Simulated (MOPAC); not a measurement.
**SnGeH3F2 (SMILES [F][Sn]([F])[GeH3]) at MNDO (COSMO thf)**

Aim: the vertical ionisation energy of SnGeH3F2 at MNDO (COSMO thf), from 2 runs. The job is set up through an ASE script.

The results are computed with MOPAC 23.2.5.

4 further runs of the same task are left out: 2 that didn't finish, 2 set aside as unsound or not needed.

## (1) Starting point

The species is SnGeH3F2 (7 atoms), meant as a doublet with charge 0. SMILES: `[F][Sn]([F])[GeH3]`. Geometry: a GFN2-xTB relaxation, a rough one for these elements and not checked as a minimum.

Bond lengths: F1–Sn2 2.092 Å, Sn2–F3 2.090 Å, Sn2–Ge4 2.924 Å, Ge4–H5 1.513 Å, Ge4–H6 1.537 Å, Ge4–H7 1.536 Å. Angles: F1–Sn2–F3 103.5°, F1–Sn2–Ge4 77.8°, F3–Sn2–Ge4 78.7°, Sn2–Ge4–H5 108.1°, Sn2–Ge4–H6 116.3°, Sn2–Ge4–H7 116.9°, H5–Ge4–H6 105.6°, H5–Ge4–H7 105.6°, H6–Ge4–H7 103.3°.

## (2) A single-point energy at MNDO (COSMO thf)

calc.py

```python
from ase.calculators.mopac import MOPAC
from ase import Atoms

molecule = Atoms(
    ['F', 'Sn', 'F', 'Ge', 'H', 'H', 'H'],
    positions=[
        [1.108970, -0.351890, 2.160790],
        [0.378070, -1.848620, 0.895520],
        [1.614500, -1.713250, -0.784420],
        [-0.641640, 0.582330, -0.370560],
        [0.523900, 1.522790, -0.586820],
        [-1.677340, 1.385400, 0.432000],
        [-1.306450, 0.423250, -1.746500],
    ],
)
pm = MOPAC(label="job", method="MNDO", task="1SCF GRADIENTS BONDS EPS=7.43 AUX(PRECISION=9) THREADS=1 UHF DOUBLET", charge=0)
molecule.calc = pm
e = molecule.get_potential_energy()
print("E =", round(e, 6), "eV")
print("forces (eV/A):")
for sym, f in zip(molecule.get_chemical_symbols(), molecule.get_forces()):
    print(f"{sym:2s} {f[0]:10.5f} {f[1]:10.5f} {f[2]:10.5f}")
print("dipole (e A):", molecule.get_dipole_moment().round(4))
```

Launch:

```sh
$ export ASE_MOPAC_COMMAND="mopac PREFIX.mop > /dev/null 2>&1"
$ python calc.py
```

Log:

```text
E = -2.268826 eV
forces (eV/A):
F    -0.82246   -2.73885   -2.31252
Sn    3.15628    2.24696   -0.50418
F    -1.78208   -0.16830    3.20835
Ge   -1.31006    2.11990   -1.15328
H    -0.20986   -0.52025    0.19507
H     0.55915   -0.66552   -0.17057
H     0.40903   -0.27393    0.73712
dipole (e A): [-0.7322 -0.7285  0.2047]
```

The calculator wrote job.mop:

```
MNDO 1SCF GRADIENTS BONDS EPS=7.43 AUX(PRECISION=9) THREADS=1 UHF DOUBLET DISP RELSCF=0.0001 
Title: ASE calculation

 F  1.10897 1 -0.35189 1 2.16079 1
 Sn 0.37807 1 -1.84862 1 0.89552 1
 F  1.6145 1 -1.71325 1 -0.78442 1
 Ge -0.64164 1 0.58233 1 -0.37056 1
 H  0.5239 1 1.52279 1 -0.58682 1
 H  -1.67734 1 1.3854 1 0.432 1
 H  -1.30645 1 0.42325 1 -1.7465 1
```

Wall time 0.14 s (1 thread of Intel Xeon 6975P-C (Granite Rapids), shared host).

## (3) The singlet cation

mol.xyz

```xyz
7

F      1.108970    -0.351890     2.160790
Sn     0.378070    -1.848620     0.895520
F      1.614500    -1.713250    -0.784420
Ge    -0.641640     0.582330    -0.370560
H      0.523900     1.522790    -0.586820
H     -1.677340     1.385400     0.432000
H     -1.306450     0.423250    -1.746500
```

calc.py

```python
from ase.calculators.mopac import MOPAC
from ase.io import read

molecule = read("mol.xyz")
pm = MOPAC(label="job", method="MNDO", task="1SCF GRADIENTS EPS=7.43 BONDS AUX(PRECISION=6) THREADS=1", charge=1)
molecule.calc = pm
energy = molecule.get_potential_energy()
print("energy / eV: %.6f" % energy)
print("forces (eV/A):")
for sym, f in zip(molecule.get_chemical_symbols(), molecule.get_forces()):
    print(f"{sym:2s} {f[0]:10.5f} {f[1]:10.5f} {f[2]:10.5f}")
print("dipole (e A):", molecule.get_dipole_moment().round(4))
print("heat of formation (kcal/mol): %.4f" % (pm.get_final_heat_of_formation() / 0.0433641153))
```

Launch:

```sh
$ export ASE_MOPAC_COMMAND="mopac PREFIX.mop > /dev/null 2>&1"
$ python calc.py
```

Log:

```text
energy / eV: 4.795391
forces (eV/A):
F    -1.12397   -2.86597   -2.78117
Sn    4.01043    1.28924    0.05897
F    -2.20418    0.03542    3.51724
Ge   -1.97008    4.64287   -2.38068
H     0.22597   -1.01244    0.49043
H     0.57279   -1.14995    0.29860
H     0.48904   -0.93917    0.79660
dipole (e A): [-1.1967 -0.0589 -0.1747]
heat of formation (kcal/mol): 110.5843
```

The calculator wrote job.mop:

```
MNDO 1SCF GRADIENTS EPS=7.43 BONDS AUX(PRECISION=6) THREADS=1 DISP RELSCF=0.0001 CHARGE=1 
Title: ASE calculation

 F  1.10897 1 -0.35189 1 2.16079 1
 Sn 0.37807 1 -1.84862 1 0.89552 1
 F  1.6145 1 -1.71325 1 -0.78442 1
 Ge -0.64164 1 0.58233 1 -0.37056 1
 H  0.5239 1 1.52279 1 -0.58682 1
 H  -1.67734 1 1.3854 1 0.432 1
 H  -1.30645 1 0.42325 1 -1.7465 1
```

It took 0.46 s on 1 thread of Intel Xeon 6975P-C (Granite Rapids), shared host.

## (4) Summary of results

At MNDO (COSMO thf):

| quantity | value |
| --- | --- |
| doublet SnGeH3F2: total energy | -43.19356 Eh |
| doublet SnGeH3F2: dipole moment | 5.06 D |
| doublet SnGeH3F2: HOMO energy (over α and β) | -9.25 eV |
| doublet SnGeH3F2: heat of formation at this unrelaxed shape | -52.3 kcal/mol |
| doublet SnGeH3F2: ⟨S²⟩ | 0.754 |
| doublet SnGeH3F2: largest force on an atom | 3.907 eV/Å |
| singlet cation: total energy | -42.93395 Eh |
| singlet cation: HOMO energy | -13.68 eV |
| singlet cation: LUMO energy | -4.90 eV |
| singlet cation: HOMO–LUMO gap | 8.78 eV |
| singlet cation: heat of formation at this unrelaxed shape | 110.6 kcal/mol |
| singlet cation: largest force on an atom | 5.577 eV/Å |
| vertical ionisation energy (to the singlet cation) | 7.064 eV |

**Reading.** Removing an electron at fixed nuclei costs 7.06 eV (163 kcal/mol). The largest force (doublet SnGeH3F2) is 3.91 eV/Å: the shape isn't a stationary point for this species at this level. The continuum is in equilibrium with both charges, so this lies below a true vertical value in solution, where the slow polarisation stays frozen. Only the singlet of the ionised species was computed; a triplet could lie lower.
